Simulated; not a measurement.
# Na3Rh: one candidate structure, part 2 of 4

Aim: relax Na3Rh from this start, Cu3Au (L1_2) type (Pm-3m, No. 221), and see where it ends.

DFT PBE, scalar-relativistic, plane waves, PAW. The steps go on from the part before.

## 4. Relaxing cell and atoms (candidate A)

File input.yaml:

```yaml
crystal:
  lattice:
    - [4.4813972762, 0.0, 0.0]
    - [0.0, 4.4813972762, 0.0]
    - [0.0, 0.0, 4.4813972762]
  atoms:
    - { symbol: Na, position: [0.0, 0.5, 0.5] }
    - { symbol: Na, position: [0.5, 0.0, 0.5] }
    - { symbol: Na, position: [0.5, 0.5, 0.0] }
    - { symbol: Rh, position: [0.0, 0.0, 0.0] }
basis:
  ecutwfc: 420
kpoints:
  mp_grid: { grid: [10, 10, 10] }
hamiltonian:
  xc: pbe
scf:
  occupations: { method: gaussian, width: 0.1 }
output:
  forces: true
  stress: true
  eigenvalues: true
relax:
  adjacent_minimum: "off"
  f_tol: 0.01
  max_steps: 80
  cell: { stress_tol: 0.05 }
```

Command:

```bash
$ dft run input.yaml --threads 1 --pin off --max-ram 2560MiB --backend cpu --events-out ev --progress --plain --runs-dir out
```

The log of the run, shortened:

```text
Warning: RAYON_NUM_THREADS=1 ignored (pool sized by the plan → 1); use --threads N
[...]
Pseudopotentials: kind: paw
Pseudopotential: Na, paw, valence charge 9, recommended cutoff 420 eV (normal), Na.paw
Pseudopotential: Rh, paw, valence charge 17, recommended cutoff 420 eV (normal), Rh.paw
Functional definition: PBE
[...]
Crystal: 4 atoms, lattice volume = 90.000 Å³
[...]
  cell:  # Å, volume = 89.8758 Å³
    - [4.479343176505896, 0.0, 0.0]
    - [0.0, 4.479343176505896, -8.024708101613482e-36]
    - [0.0, -8.024708101613482e-36, 4.479343176505896]
  atoms:
    - { symbol: Na, position: [1.2590655405430667e-37, 0.5, 0.5] }
    - { symbol: Na, position: [0.5, 3.847144707214942e-38, 0.5] }
    - { symbol: Na, position: [0.5, 0.5, 5.246106418929459e-38] }
    - { symbol: Rh, position: [1.2590655405430667e-37, 2.7979234234290366e-38, -5.945587274786703e-38] }
```

It took 22 s on 1 thread of Arm Neoverse V1, shared host; peak memory 0.4 GiB.

Step by step:

| step | E - E(step 1) (eV/cell) | largest force component (eV/Å) | pressure (GPa) | volume (Å³) |
| --- | --- | --- | --- | --- |
| 1 | 0.0000 | 0.0000 | -0.06 | 90.00 |
| 2 | 0.0000 | 0.0000 | -0.03 | 89.88 |
| 3 | 0.0000 | 0.0000 | -0.02 | 89.88 |

Step 1 is the start. Step 3 repeats the geometry before it on a plane-wave basis chosen anew for that cell, so its energy need not be comparable with the rows above.

|  | before | after | change |
| --- | --- | --- | --- |
| a (Å) | 4.481 | 4.479 | 0.0 % |
| b (Å) | 4.481 | 4.479 | 0.0 % |
| c (Å) | 4.481 | 4.479 | 0.0 % |
| volume (Å³/atom) | 22.50 | 22.47 | -0.1 % |
| shortest distance (Å) | 3.169 | 3.167 | 0.0 % |
| space group (0.01 Å) | Pm-3m | Pm-3m | same |

Forces and stress were held to the start's 48 operations: a distortion of lower symmetry was not tested.

## 5. Variant: accuracy medium, ecutwfc left out

File input.yaml:

```yaml
crystal:
  lattice:
    - [4.4793431765, 0.0, 0.0]
    - [0.0, 4.4793431765, 0.0]
    - [0.0, 0.0, 4.4793431765]
  atoms:
    - { symbol: Na, position: [0.0, 0.5, 0.5] }
    - { symbol: Na, position: [0.5, 0.0, 0.5] }
    - { symbol: Na, position: [0.5, 0.5, 0.0] }
    - { symbol: Rh, position: [0.0, 0.0, 0.0] }
kpoints:
  mp_grid: { grid: [10, 10, 10] }
hamiltonian:
  xc: pbe
scf:
  occupations: { method: gaussian, width: 0.1 }
output:
  forces: true
  eigenvalues: true
  stress: true
accuracy: medium
```

Command:

```bash
$ dft run input.yaml --threads 1 --pin off --max-ram 2560MiB --backend cpu --events-out ev --progress --plain --runs-dir out
```

The log of the run, shortened:

```text
Warning: RAYON_NUM_THREADS=1 ignored (pool sized by the plan → 1); use --threads N
[...]
[... 4 set-up lines as earlier in the session ...]
[...]
Crystal: 4 atoms, lattice volume = 89.876 Å³
[...]
  atom   1  Na     0.00000000     0.00000000     0.00000000
  atom   2  Na    -0.00000000    -0.00000000     0.00000000
  atom   3  Na    -0.00000000    -0.00000000     0.00000000
  atom   4  Rh    -0.00000000    -0.00000000     0.00000000
[...]
--- Stress (GPa, compression-positive) ---
       -0.024898       0.000000       0.000000
        0.000000      -0.024898       0.000000
        0.000000       0.000000      -0.024898
  P = ⅓ Tr σ = -0.0249 GPa (-0.249 kbar)
--- Band table (eV; the first three rows and the last of 56) ---
[... band rows left out ...]
[...]
```

It took 6.7 s on 1 thread of Arm Neoverse V1, shared host; peak memory 0.38 GiB.

| run | ending | energy change | pressure (GPa) | gap (eV) | force (eV/Å) | cycles | time |
| --- | --- | --- | --- | --- | --- | --- | --- |
| step 4 | converged | 0 | 0.0 | 0.00 | 0.00 | - | 22 s |
| variant | converged | 0.0 meV/atom | 0.0 | 0.00 | 0.00 | 8 | 6.7 s |

The changed keys (accuracy and ecutwfc) make no visible difference here (energy 0.0 meV/atom).

## 6. Reference for the rattle test (candidate A)

File input.yaml:

```yaml
crystal:
  lattice:
    - [4.4793431765, 0.0, 0.0]
    - [0.0, 4.4793431765, 0.0]
    - [0.0, 0.0, 8.958686353]
  atoms:
    - { symbol: Na, position: [0.0, 0.5, 0.25] }
    - { symbol: Na, position: [0.0, 0.5, 0.75] }
    - { symbol: Na, position: [0.5, 0.0, 0.25] }
    - { symbol: Na, position: [0.5, 0.0, 0.75] }
    - { symbol: Na, position: [0.5, 0.5, 0.0] }
    - { symbol: Na, position: [0.5, 0.5, 0.5] }
    - { symbol: Rh, position: [0.0, 0.0, 0.5] }
    - { symbol: Rh, position: [0.0, 0.0, 0.0] }
basis:
  ecutwfc: 420
kpoints:
  mp_grid: { grid: [6, 6, 4] }
hamiltonian:
  xc: pbe
scf:
  occupations: { method: gaussian, width: 0.1 }
output:
  forces: true
  stress: true
  eigenvalues: true
```

Command:

```bash
$ dft run input.yaml --threads 1 --pin off --max-ram 2560MiB --backend cpu --events-out ev --progress --plain --runs-dir out
```

The log of the run, shortened:

```text
Warning: RAYON_NUM_THREADS=1 ignored (pool sized by the plan → 1); use --threads N
[...]
[... 4 set-up lines as earlier in the session ...]
[...]
Crystal: 8 atoms, lattice volume = 179.752 Å³
[...]
  atom   5  Na     0.00000000     0.00000000     0.00000000
  atom   6  Na     0.00000000     0.00000000    -0.00000000
  atom   7  Rh    -0.00000000    -0.00000000    -0.00000000
  atom   8  Rh    -0.00000000     0.00000000     0.00000000
[...]
--- Stress (GPa, compression-positive) ---
        0.031942      -0.000000       0.000000
        0.000000       0.031942       0.000000
        0.000000       0.000000      -0.030147
  P = ⅓ Tr σ = 0.0112 GPa (0.112 kbar)
--- Band table (eV; the first three rows and the last of 30) ---
[...]
```

Run time: 15 s. Hardware: 1 thread of Arm Neoverse V1, shared host; peak memory 0.49 GiB.

The cell is 2 times the relaxed one, so that distortions of longer period can show.

[end of part 2 of 4]
